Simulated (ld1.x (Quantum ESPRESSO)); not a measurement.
# Mo: generating and testing a TM potential, part 2 of 2

Do these settings give a usable potential? It is generated, then checked for transferability, scattering, ghosts and hardness.

ld1.x (Quantum ESPRESSO) 7.5; PBEsol, scalar-relativistic. Step numbers count through all parts.

## Step 3: Transferability test

Contents of Mo.test.in:

```
 &input
   title='Mo', zed=42., rel=1, dft='PBESOL', iswitch=2,
   config='[Kr] 4d5 5s1 5p0'
 /
 &test
   file_pseudo='Mo.UPF', nconf=8,
   configts(1)='4d5 5s1 5p0',
   configts(2)='4d5 5s0 5p0',
   configts(3)='4d4 5s0 5p0',
   configts(4)='4d3 5s0 5p0',
   configts(5)='4d2 5s0 5p0',
   configts(6)='4d5 5s0.5 5p0',
   configts(7)='4d5 5s0 5p1',
   configts(8)='4d4 5s2 5p0'
 /
```

Launch:

```console
$ ld1.x < Mo.test.in > Mo.test.out
```

Mo.test.out, the pseudopotential blocks, each with the warnings that came before it:

```text
     ---------------------- Testing the pseudopotential ----------------------

     Mo
     scalar relativistic calculation

     atomic number is 42.00   valence charge is  6.00
     dft =PBESOL   lsd =0 sic =0 latt =0  beta=0.20 tr2=1.0E-14
     mesh =1229 r(mesh) = 100.71859 xmin = -7.00 dx = 0.01250

     n l     nl             e AE (Ry)        e PS (Ry)    De AE-PS (Ry)
     3 2     4D   1( 5.00)       -0.27701       -0.27701       -0.00000
     1 0     5S   1( 1.00)       -0.30272       -0.30271       -0.00000
     2 1     5P   1( 0.00)       -0.07430       -0.07430       -0.00000

     eps = 4.2E-15  iter = 12

     Etot =   -8092.877416 Ry,   -4046.438708 Ha, -110109.206599 eV
     Etotps =   -32.899509 Ry,     -16.449754 Ha,    -447.620617 eV

     Ekin =      18.024772 Ry,       9.012386 Ha,     245.239514 eV
     Encl =     -43.282877 Ry,     -21.641439 Ha,    -588.893543 eV
     Ehrt =      14.784377 Ry,       7.392189 Ha,     201.151698 eV
     Ecxc =     -22.868578 Ry,     -11.434289 Ha,    -311.142852 eV
     (Ecc =     -16.975714 Ry,      -8.487857 Ha,    -230.966359 eV)
     Epseu=       0.442797 Ry,       0.221399 Ha,       6.024567 eV

     ---------------------- End of pseudopotential test ----------------------

     ---------------------- Testing the pseudopotential ----------------------

     Mo
     scalar relativistic calculation

     atomic number is 42.00   valence charge is  6.00
     dft =PBESOL   lsd =0 sic =0 latt =0  beta=0.20 tr2=1.0E-14
     mesh =1229 r(mesh) = 100.71859 xmin = -7.00 dx = 0.01250

     n l     nl             e AE (Ry)        e PS (Ry)    De AE-PS (Ry)
     3 2     4D   1( 5.00)       -0.76543       -0.76442       -0.00101
     1 0     5S   1( 0.00)       -0.72019       -0.72146        0.00127
     2 1     5P   1( 0.00)       -0.42719       -0.42864        0.00145

     eps = 4.3E-16  iter = 10

     Etot =   -8092.369957 Ry,   -4046.184978 Ha, -110102.302271 eV
     Etotps =   -32.391399 Ry,     -16.195699 Ha,    -440.707434 eV
     dEtot_ae =       0.507459 Ry
     dEtot_ps =       0.508110 Ry,   Delta E=      -0.000651 Ry

     Ekin =      18.686257 Ry,       9.343129 Ha,     254.239484 eV
     Encl =     -40.492990 Ry,     -20.246495 Ha,    -550.935198 eV
     Ehrt =      12.032731 Ry,       6.016365 Ha,     163.713639 eV
     Ecxc =     -22.617397 Ry,     -11.308698 Ha,    -307.725359 eV
     (Ecc =     -16.975714 Ry,      -8.487857 Ha,    -230.966359 eV)

     ---------------------- End of pseudopotential test ----------------------

     Warning: n=2, l=1 expected 0 nodes, found 1
     ---------------------- Testing the pseudopotential ----------------------

     Mo
     scalar relativistic calculation

     atomic number is 42.00   valence charge is  6.00
     dft =PBESOL   lsd =0 sic =0 latt =0  beta=0.20 tr2=1.0E-14
     mesh =1229 r(mesh) = 100.71859 xmin = -7.00 dx = 0.01250

     n l     nl             e AE (Ry)        e PS (Ry)    De AE-PS (Ry)
     3 2     4D   1( 4.00)       -1.52975       -1.54207        0.01231  !
     1 0     5S   1( 0.00)       -1.29448       -1.29852        0.00404
     2 1     5P   1( 0.00)       -0.92164       -1.12999        0.20834  !

     eps = 5.9E-15  iter = 10

     Etot =   -8091.234030 Ry,   -4045.617015 Ha, -110086.847205 eV
     Etotps =   -31.251363 Ry,     -15.625681 Ha,    -425.196448 eV
     dEtot_ae =       1.643385 Ry
     dEtot_ps =       1.648146 Ry,   Delta E=      -0.004761 Ry

     Ekin =      16.985419 Ry,       8.492710 Ha,     231.098399 eV
     Encl =     -34.792411 Ry,     -17.396206 Ha,    -473.374869 eV
     Ehrt =       8.414543 Ry,       4.207271 Ha,     114.485689 eV
     Ecxc =     -21.858913 Ry,     -10.929457 Ha,    -297.405667 eV
     (Ecc =     -16.975714 Ry,      -8.487857 Ha,    -230.966359 eV)

     ---------------------- End of pseudopotential test ----------------------

     ---------------------- Testing the pseudopotential ----------------------

     Mo
     scalar relativistic calculation

     atomic number is 42.00   valence charge is  6.00
     dft =PBESOL   lsd =0 sic =0 latt =0  beta=0.20 tr2=1.0E-14
     mesh =1229 r(mesh) = 100.71859 xmin = -7.00 dx = 0.01250

     n l     nl             e AE (Ry)        e PS (Ry)    De AE-PS (Ry)
     3 2     4D   1( 3.00)       -2.41670       -2.46270        0.04599  !
     1 0     5S   1( 0.00)       -1.95093       -1.96799        0.01707  !
     2 1     5P   1( 0.00)       -1.50442       -1.50442        0.00000

     eps = 3.1E-16  iter =  7

     Etot =   -8089.269817 Ry,   -4044.634908 Ha, -110060.122714 eV
     Etotps =   -29.259722 Ry,     -14.629861 Ha,    -398.098796 eV
     dEtot_ae =       3.607599 Ry
     dEtot_ps =       3.639787 Ry,   Delta E=      -0.032188 Ry

     Ekin =      14.246137 Ry,       7.123068 Ha,     193.828566 eV
     Encl =     -27.711939 Ry,     -13.855970 Ha,    -377.040138 eV
     Ehrt =       5.082225 Ry,       2.541113 Ha,      69.147195 eV
     Ecxc =     -20.876145 Ry,     -10.438072 Ha,    -284.034418 eV
     (Ecc =     -16.975714 Ry,      -8.487857 Ha,    -230.966359 eV)

     ---------------------- End of pseudopotential test ----------------------

     ---------------------- Testing the pseudopotential ----------------------

     Mo
     scalar relativistic calculation

     atomic number is 42.00   valence charge is  6.00
     dft =PBESOL   lsd =0 sic =0 latt =0  beta=0.20 tr2=1.0E-14
     mesh =1229 r(mesh) = 100.71859 xmin = -7.00 dx = 0.01250

     n l     nl             e AE (Ry)        e PS (Ry)    De AE-PS (Ry)
     3 2     4D   1( 2.00)       -3.40098       -3.50156        0.10058  !
     1 0     5S   1( 0.00)       -2.67504       -2.72047        0.04543  !
     2 1     5P   1( 0.00)       -2.15994       -2.15994        0.00000

     eps = 3.2E-16  iter =  7

     Etot =   -8086.368485 Ry,   -4043.184242 Ha, -110020.648085 eV
     Etotps =   -26.286612 Ry,     -13.143306 Ha,    -357.647570 eV
     dEtot_ae =       6.508931 Ry
     dEtot_ps =       6.612897 Ry,   Delta E=      -0.103966 Ry

     Ekin =      10.480663 Ry,       5.240332 Ha,     142.596686 eV
     Encl =     -19.453224 Ry,      -9.726612 Ha,    -264.674590 eV
     Ehrt =       2.396658 Ry,       1.198329 Ha,      32.608196 eV
     Ecxc =     -19.710709 Ry,      -9.855355 Ha,    -268.177863 eV
     (Ecc =     -16.975714 Ry,      -8.487857 Ha,    -230.966359 eV)

     ---------------------- End of pseudopotential test ----------------------

     ---------------------- Testing the pseudopotential ----------------------

     Mo
     scalar relativistic calculation

     atomic number is 42.00   valence charge is  6.00
     dft =PBESOL   lsd =0 sic =0 latt =0  beta=0.20 tr2=1.0E-14
     mesh =1229 r(mesh) = 100.71859 xmin = -7.00 dx = 0.01250

     n l     nl             e AE (Ry)        e PS (Ry)    De AE-PS (Ry)
     3 2     4D   1( 5.00)       -0.51128       -0.51070       -0.00058
     1 0     5S   1( 0.50)       -0.50564       -0.50615        0.00051
     2 1     5P   1( 0.00)       -0.24332       -0.24386        0.00054

     eps = 1.9E-15  iter = 11

     Etot =   -8092.675935 Ry,   -4046.337967 Ha, -110106.465315 eV
     Etotps =   -32.697865 Ry,     -16.348932 Ha,    -444.877117 eV
     dEtot_ae =       0.201481 Ry
     dEtot_ps =       0.201644 Ry,   Delta E=      -0.000163 Ry

     Ekin =      18.341601 Ry,       9.170800 Ha,     249.550191 eV
     Encl =     -41.956185 Ry,     -20.978092 Ha,    -570.842977 eV
     Ehrt =      13.409624 Ry,       6.704812 Ha,     182.447230 eV
     Ecxc =     -22.745790 Ry,     -11.372895 Ha,    -309.472237 eV
     (Ecc =     -16.975714 Ry,      -8.487857 Ha,    -230.966359 eV)
     Epseu=       0.252885 Ry,       0.126442 Ha,       3.440675 eV

     ---------------------- End of pseudopotential test ----------------------

     ---------------------- Testing the pseudopotential ----------------------

     Mo
     scalar relativistic calculation

     atomic number is 42.00   valence charge is  6.00
     dft =PBESOL   lsd =0 sic =0 latt =0  beta=0.20 tr2=1.0E-14
     mesh =1229 r(mesh) = 100.71859 xmin = -7.00 dx = 0.01250

     n l     nl             e AE (Ry)        e PS (Ry)    De AE-PS (Ry)
     3 2     4D   1( 5.00)       -0.37082       -0.37129        0.00046
     1 0     5S   1( 0.00)       -0.36875       -0.36883        0.00008
     2 1     5P   1( 1.00)       -0.12850       -0.12852        0.00002

     eps = 5.5E-15  iter = 13

     Etot =   -8092.643024 Ry,   -4046.321512 Ha, -110106.017534 eV
     Etotps =   -32.665055 Ry,     -16.332528 Ha,    -444.430716 eV
     dEtot_ae =       0.234392 Ry
     dEtot_ps =       0.234453 Ry,   Delta E=      -0.000061 Ry

     Ekin =      18.483082 Ry,       9.241541 Ha,     251.475141 eV
     Encl =     -42.714292 Ry,     -21.357146 Ha,    -581.157549 eV
     Ehrt =      14.216627 Ry,       7.108314 Ha,     193.427066 eV
     Ecxc =     -22.780144 Ry,     -11.390072 Ha,    -309.939651 eV
     (Ecc =     -16.975714 Ry,      -8.487857 Ha,    -230.966359 eV)
     Epseu=       0.129672 Ry,       0.064836 Ha,       1.764278 eV

     ---------------------- End of pseudopotential test ----------------------

     ---------------------- Testing the pseudopotential ----------------------

     Mo
     scalar relativistic calculation

     atomic number is 42.00   valence charge is  6.00
     dft =PBESOL   lsd =0 sic =0 latt =0  beta=0.20 tr2=1.0E-14
     mesh =1229 r(mesh) = 100.71859 xmin = -7.00 dx = 0.01250

     n l     nl             e AE (Ry)        e PS (Ry)    De AE-PS (Ry)
     3 2     4D   1( 4.00)       -0.41622       -0.42374        0.00752  !
     1 0     5S   1( 2.00)       -0.36115       -0.35992       -0.00123
     2 1     5P   1( 0.00)       -0.10402       -0.10165       -0.00237

     eps = 1.1E-15  iter =  9

     Etot =   -8092.864372 Ry,   -4046.432186 Ha, -110109.029129 eV
     Etotps =   -32.882777 Ry,     -16.441388 Ha,    -447.392970 eV
     dEtot_ae =       0.013044 Ry
     dEtot_ps =       0.016732 Ry,   Delta E=      -0.003688 Ry

     Ekin =      16.144406 Ry,       8.072203 Ha,     219.655835 eV
     Encl =     -41.537201 Ry,     -20.768600 Ha,    -565.142409 eV
     Ehrt =      14.035292 Ry,       7.017646 Ha,     190.959873 eV
     Ecxc =     -22.555440 Ry,     -11.277720 Ha,    -306.882396 eV
     (Ecc =     -16.975714 Ry,      -8.487857 Ha,    -230.966359 eV)
     Epseu=       1.030166 Ry,       0.515083 Ha,      14.016127 eV

     ---------------------- End of pseudopotential test ----------------------
```

The tests as a table, with energies relative to 4d5 5s1 5p0. A star marks tests that logged a warning.

| valence configuration | charge | ΔE all-electron (eV) | error AE − PS (meV) |
| --- | --- | --- | --- |
| 4d5 5s0 5p0 | +1 | 6.904 | -8.9 |
| 4d4 5s0 5p0 * | +2 | 22.359 | -65 |
| 4d3 5s0 5p0 | +3 | 49.084 | -438 |
| 4d2 5s0 5p0 | +4 | 88.559 | -1415 |
| 4d5 5s0.5 5p0 | +0.5 | 2.741 | -2.2 |
| 4d5 5s0 5p1 | 0 | 3.189 | -0.8 |
| 4d4 5s2 5p0 | 0 | 0.177 | -50 |

## Step 4: Scattering by logarithmic derivatives

Taken from the files of the generation run. The phase is arctan(r·u′/u) with u = r·R, unwrapped, with energies in Ry. A pole is an energy at which the radial function vanishes at the test radius. The pseudo phase is shifted by a multiple of π to meet the all-electron one at the reference energy. Levels narrower than the energy grid can be missing from the poles. The last column is the largest difference on the grid between −1 and +1 Ry.

| channel | radius (bohr) | reference (Ry) | poles AE | poles PS | window around the reference with phases within 0.05 rad (Ry) | largest difference near zero (rad) |
| --- | --- | --- | --- | --- | --- | --- |
| s | 2.98 | -0.30 | 1.50 | 1.39, 4.79 | below 2.2 | 0.009 |
| p | 2.98 | -0.07 | 2.51 | -1.29, 2.31 | -1.2 to 3.1 | 0.009 |
| d | 2.98 | -0.28 | 0.02, 4.43 | 0.02, 4.44 | the whole range | 0.000 |

Phases (rad) along the scan:

```tsv
E (Ry)	s AE	s PS	d AE	d PS
-2.00	1.274	1.274	1.327	1.327
-1.52	1.202	1.201	1.284	1.284
-1.04	1.053	1.052	1.194	1.194
-0.56	0.606	0.605	0.771	0.771
-0.08	-0.678	-0.679	-1.474	-1.474
0.40	-1.275	-1.280	-1.745	-1.745
0.88	-1.460	-1.469	-1.900	-1.900
1.36	-1.551	-1.567	-2.163	-2.161
1.84	-1.613	-1.642	-3.002	-2.996
2.32	-1.666	-1.729	-4.104	-4.100
2.80	-1.723	-1.911	-4.441	-4.439
3.28	-1.799	-3.190	-4.572	-4.571
3.76	-1.934	-4.453	-4.645	-4.644
4.24	-2.284	-4.628	-4.696	-4.695
4.72	-3.440	-4.704	-4.736	-4.735
```

## Step 5: Cutoff and ghost test in a Bessel basis

This step uses the generator's waves and projectors in a separate script. Basis: spherical Bessel functions vanishing at 20 bohr, q² up to the cutoff; potential fixed at the reference.

All-electron valence levels (Ry): 5s -0.3027, 5p -0.0743, 4d -0.2770. The lowest levels of each channel (Ry) by cutoff; the last column sums, over occupied levels, occupation times the distance from the level at 400 Ry. A positive value at high cutoff is not a bound level.

```tsv
cutoff (Ry)	s #1	s #2	p #1	p #2	d #1	f #1	Σ f·Δε (mRy)
8	-1.2830	-0.2085	-0.0750	0.0509	0.0103	0.1060	1531.0
10	-2.1892	-0.2672	-0.0755	0.0508	-0.0232	0.1060	1304.6
15	-3.4022	-0.2975	-0.7775	-0.0741	-0.1168	0.1060	806.4
18	-3.7789	-0.3013	-0.9931	-0.0741	-0.1826	0.1060	473.4
25	-3.9204	-0.3016	-1.2282	-0.0742	-0.2407	0.1060	182.4
30	-3.9380	-0.3020	-1.2790	-0.0742	-0.2626	0.1060	72.6
40	-3.9432	-0.3023	-1.3090	-0.0742	-0.2759	0.1060	6.1
45	-3.9440	-0.3023	-1.3117	-0.0742	-0.2767	0.1060	2.2
50	-3.9446	-0.3025	-1.3118	-0.0742	-0.2769	0.1060	0.6
55	-3.9447	-0.3025	-1.3118	-0.0742	-0.2769	0.1060	0.5
60	-3.9447	-0.3026	-1.3119	-0.0742	-0.2769	0.1060	0.5
400	-3.9469	-0.3027	-1.3122	-0.0742	-0.2770	0.1060	0.0
```

The sum stays within 10 mRy from 40 Ry and within 1 mRy from 50 Ry. The sum leaves out empty levels, which can need more. Ghost test: ghost states, bound below the all-electron valence or empty levels of the same l: s at -53.7 eV, p at -17.9 eV.

## Step 6: Outcome

This closing draws on all 2 parts.

```
                                                quantity                           value
               cutoffs for 10 and 1 mRy, occupied levels                 40 Ry and 50 Ry
                                            bound ghosts  s at -53.70 eV, p at -17.85 eV
                            largest test error (AE − PS)      -1415 meV, for 4d2 5s0 5p0
largest phase difference near zero energy, channels read                       0.009 rad
```

What this shows: It has a bound ghost (s, p), a state that the atom doesn't have, and that rules the file out. The worst unpolarised test, 4d2 5s0 5p0, is off by 1415 meV on 88.6 eV; by total energies transferability rates as poor. That test lies far up in energy; among those under 40 eV, nearer to bonding, the largest error is 65 meV. It counts as of middling hardness, with 40 Ry needed at the looser tolerance. The slowest occupied level is 4d: taken alone it needs 45 Ry to come within 1 mRy, against 30 Ry for 5s. Near zero energy the phases of the channels with partial waves agree within 0.009 rad. The pseudo curves have a pole with no partner nearby in the atom's: p at -1.29 Ry.

Cost: the calculation behind this took 1.1 s of wall time on one thread of Arm Neoverse V2. The machine was shared, so the time is rough.
